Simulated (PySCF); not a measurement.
# As₂Cl₂H₆Pt: ligand-field states

What do calculations give for the ligand-field states of As₂Cl₂H₆Pt (`[Cl][Pt]([Cl])(<-[AsH3])<-[AsH3]`)?

Programs: PySCF 2.14.0, with routines of our own; each step states its level. All values are computed. Atoms count from 0.

## 1. The starting structure

11 atoms, charge 0, states of the metal's open shell are computed; geometry from: GFN2-xTB, shaken.

## 2. Optimising the geometry at B3LYP-D3(BJ)/def2-SVP

What the job is given:

```
{"job": {"xc": "B3LYP", "basis": "def2-SVP", "d3": "d3bj", "grid": 1, "maxiter": 40, "kind": "geom"}, "charge": 0, "metal": "Pt", "open_shell": "d8"}
Pt     0.519610     0.534210    -0.374400
Cl     2.667150     0.316250    -1.081030
Cl     0.276430     2.713590    -1.053200
As    -1.712990     1.135710     0.210680
H     -2.589080     1.599110    -0.870270
H     -1.895480     2.286020     1.065510
H     -2.824250     0.304330     0.849610
As     1.152890    -1.706220     0.190190
H      0.375680    -2.797300     0.820250
H      2.332170    -1.874210     1.049680
H      1.627410    -2.569550    -0.909620
```

On the command line:

```console
OMP_NUM_THREADS=1 python lf_run.py task.json out
```

One launch serves the whole session: the jobs run in the order shown.

Standard output:

```text
step   0  E = -5514.51306412  max force = 0.028331
step   1  E = -5514.52041728  max force = 0.021343
step   2  E = -5514.52976488  max force = 0.007610
step   3  E = -5514.53116982  max force = 0.002636
step   4  E = -5514.53152819  max force = 0.001325
step   5  E = -5514.53155524  max force = 0.000942
step   6  E = -5514.53155263  max force = 0.000197
step   7  E = -5514.53153941  max force = 0.000673
step   8  E = -5514.53155330  max force = 0.000448
optimisation converged
```

Wall time 7.6 min (1 thread of Intel Xeon at 2.50GHz, shared host); peak memory 0.76 GiB.

The steps of the relaxation:

```
step  energy from step 0 (eV)  largest force component (eV/Å)
   0                   0.0000                          1.4568
   1                  -0.2001                          1.0975
   2                  -0.4545                          0.3913
   3                  -0.4927                          0.1355
   4                  -0.5024                          0.0681
   5                  -0.5032                          0.0484
   6                  -0.5031                          0.0101
   7                  -0.5027                          0.0346
   8                  -0.5031                          0.0230
```

Distances of close pairs at the start and the end, largest changes first:

```
   bond  before (Å)  after (Å)  change (Å)
Pt0–Cl1       2.271      2.355      +0.083
 As3–H5       1.445      1.509      +0.064
Pt0–Cl2       2.296      2.358      +0.063
 As3–H4       1.467      1.508      +0.042
 As7–H8       1.480      1.521      +0.040
 As7–H9       1.469      1.509      +0.040
As7–H10       1.477      1.509      +0.032
Pt0–As7       2.396      2.380      -0.015
```

The end geometry:

```
Pt    0.62511    0.66776   -0.47481
Cl    2.85493    0.54525   -1.22121
Cl    0.36668    2.90992   -1.15798
As   -1.63021    0.95755    0.22448
H    -2.62542    1.33779   -0.84334
H    -1.88641    2.05165    1.23102
H    -2.39281   -0.17846    0.88683
As    1.04465   -1.58431    0.17175
H    -0.04164   -2.40901    0.84457
H     2.16789   -1.80891    1.15374
H     1.44677   -2.54730   -0.91764
```

```
                         at the end point                value
  point group (found at 0.08 Å tolerance)                  C2v
rotational constants (GHz, main isotopes)  0.980, 0.666, 0.400
                        dipole moment (D)                 8.61
```

## 3. Ligand-field states: state-averaged CASSCF

What the job is given:

```
{"job": {"kind": "lf", "basis": {"metal": "x2c-TZVPall", "ligand": "x2c-SVPall"}, "nevpt": true, "tol": 5}, "charge": 0, "metal": "Pt", "open_shell": "d8"}
Pt     0.000000     0.000000     0.000000
Cl     2.355233    -0.072406    -0.000000
Cl    -0.072406     2.355233    -0.000000
As    -2.367278     0.242195     0.000000
H     -2.971269     0.998266    -1.157261
H     -2.971269     0.998266     1.157261
H     -3.271789    -0.979950     0.000000
As     0.242195    -2.367278    -0.000000
H     -0.979950    -3.271789     0.000000
H      0.998266    -2.971269     1.157261
H      0.998266    -2.971269    -1.157261
```

Method: state-averaged CASSCF of the metal d shell, SC-NEVPT2 on the averaged canonical orbitals, state-interaction spin-orbit coupling.

Standard output:

```text
basis functions 211, electrons 184, active (8e, 5o)
stage 1: DIIS on the effective Fock matrix, level shift 0.30
cycle   1  E = -23854.6013660784  dE = -2.385e+04  max|g| = 6.559e-01
cycle   2  E = -23854.4216649733  dE =  1.797e-01  max|g| = 4.747e-01
cycle   3  E = -23854.9042510890  dE = -4.826e-01  max|g| = 5.346e-01
cycle   4  E = -23855.1615625031  dE = -2.573e-01  max|g| = 1.173e-01
cycle   5  E = -23855.1861395028  dE = -2.458e-02  max|g| = 2.632e-02
cycle   6  E = -23855.1880513392  dE = -1.912e-03  max|g| = 1.623e-02
cycle   7  E = -23855.1886770547  dE = -6.257e-04  max|g| = 1.079e-02
cycle   8  E = -23855.1889040943  dE = -2.270e-04  max|g| = 4.995e-03
cycle   9  E = -23855.1889938423  dE = -8.975e-05  max|g| = 3.320e-03
cycle  10  E = -23855.1890194199  dE = -2.558e-05  max|g| = 2.361e-03
cycle  11  E = -23855.1890286265  dE = -9.207e-06  max|g| = 1.470e-03
...
cycle  34  E = -23855.1890334279  dE =  7.603e-09  max|g| = 5.591e-05
cycle  35  E = -23855.1890334133  dE =  1.458e-08  max|g| = 6.587e-05
cycle  36  E = -23855.1890333884  dE =  2.490e-08  max|g| = 7.805e-05
cycle  37  E = -23855.1890333385  dE =  4.998e-08  max|g| = 9.514e-05
cycle  38  E = -23855.1890332409  dE =  9.761e-08  max|g| = 1.391e-04
cycle  39  E = -23855.1890330458  dE =  1.950e-07  max|g| = 2.117e-04
cycle  40  E = -23855.1890326545  dE =  3.913e-07  max|g| = 3.178e-04
stage 2: quasi-Newton rotations from the point of smallest gradient
cycle  42  E = -23855.1890334484  dE = -4.453e-09  max|g| = 2.366e-05
cycle  43  E = -23855.1890334507  dE = -2.241e-09  max|g| = 1.336e-05
cycle  44  E = -23855.1890334509  dE = -2.838e-10  max|g| = 3.561e-06
converged average energy = -23855.1890334509

 mult deg   label        CASSCF/cm-1   NEVPT2/cm-1
   1   1   1A1                 0.0           0.0
   3   1   3B1             20734.0       29894.7
   3   1   3B2             24402.0       31969.1
   3   1   3A2             20773.6       32172.6
   3   1   3B2             18336.1       32712.2
   1   1   1B1             27929.3       35643.1
   1   1   1B2             28938.0       35793.8
   1   1   1B2             24682.2       37638.6
   1   1   1A2             28031.7       37914.3
   3   1   3A2             50506.0       65152.7
   3   1   3B1             51197.5       67419.1
   3   1   3A1             50233.4       68148.6
   3   1   3B2             53861.0       69183.0
   1   1   1A1             55959.7       72448.2
   1   1   1A2             61011.3       72923.4
   1   1   1A1             61069.1       72968.9
   3   1   3A2             59303.4       74417.8
   1   1   1B1             62269.1       75916.3
   3   1   3B1             60099.1       77005.1
   1   1   1B2             64045.3       77635.2
   1   1   1A1             64833.8       78732.4
   1   1   1A2             66058.1       81877.1
   1   1   1B1             67506.5       85092.6
   1   1   1A1             67356.1       85139.9
   1   1   1A1             83062.2       94285.1

spin-orbit levels / cm-1
      0.00  x1  1A1 0.97
  27408.51  x1  3B1 0.63 3B2 0.21 3A2 0.09
  27634.87  x1  3B1 0.66 3B2 0.19 3B2 0.14
  28151.11  x1  3B1 0.68 3A2 0.19 1B2 0.10
  28892.86  x1  3A2 0.52 3B2 0.30 3B2 0.17
  28977.95  x1  3B2 0.45 3A2 0.44 3B2 0.06
  30634.26  x1  3B2 0.33 3B2 0.33 1B1 0.32
  31170.56  x1  3B2 0.43 3B2 0.33 1A2 0.22
  31196.78  x1  3A2 0.55 1B2 0.28 3B1 0.14
  34762.79  x1  3B2 0.69 3B1 0.15 3A2 0.10
  35176.95  x1  3B2 0.51 3B1 0.27 3B2 0.15
  35636.67  x1  3B2 0.49 3A2 0.28 1B1 0.18
  37760.36  x1  1B2 0.88 3B1 0.06 3A2 0.05
  38524.81  x1  3B2 0.46 3A2 0.35 3B1 0.18
  40029.70  x1  1B1 0.48 3B2 0.31 3A2 0.19
  41005.62  x1  1B2 0.68 3A2 0.19 3B1 0.11
  41199.00  x1  1A2 0.68 3B2 0.22 3B1 0.07
  62369.38  x1  3A2 0.48 3B2 0.25 3B1 0.21
  62389.74  x1  3A2 0.56 3A1 0.24 3B2 0.16
  62391.11  x1  3A2 0.43 3A1 0.34 3B1 0.14
  63411.03  x1  3B1 0.40 3A1 0.32 3B2 0.20
  66585.58  x1  3B1 0.55 3A2 0.39 3A1 0.04
  66845.48  x1  1A1 0.42 3B1 0.23 3A2 0.14
  68990.07  x1  3B1 0.29 3A2 0.22 3A2 0.20
  69593.52  x1  3A1 0.47 3B2 0.47 3A2 0.04
  69674.69  x1  3B2 0.55 3A1 0.41
  70346.11  x1  1A2 0.41 3B1 0.41 3B2 0.07
  70481.76  x1  3A2 0.34 1B1 0.22 3B2 0.17
  70788.74  x1  3B2 0.53 1A1 0.23 3B1 0.11
  72718.48  x1  3A1 0.44 3A2 0.20 1B2 0.19
```

It took 2.8 min on 1 thread of Intel Xeon at 2.50GHz, shared host; peak memory 0.79 GiB.

Warnings kept with the result: an active orbital is not mainly the metal shell.

An active orbital is only 61 % metal, under the run's own bar for a metal shell, so levels, ζ, ground spin and magnetism of this run may not be those of the metal's shell and are not read here.

## 4. Outcome

| quantity | value |
| --- | --- |
| point group | C2v |
| rotational constants (main isotopes) | 0.98, 0.67, 0.40 GHz |

**Reading.** Over 8 steps the energy fell by 0.503 eV; of the close pairs, Pt0–Cl1 changed most, 2.271 to 2.355 Å. No frequency check was run at this level, so the end point may be a saddle. Step 3 is set aside: its active space failed the test for the metal's shell.
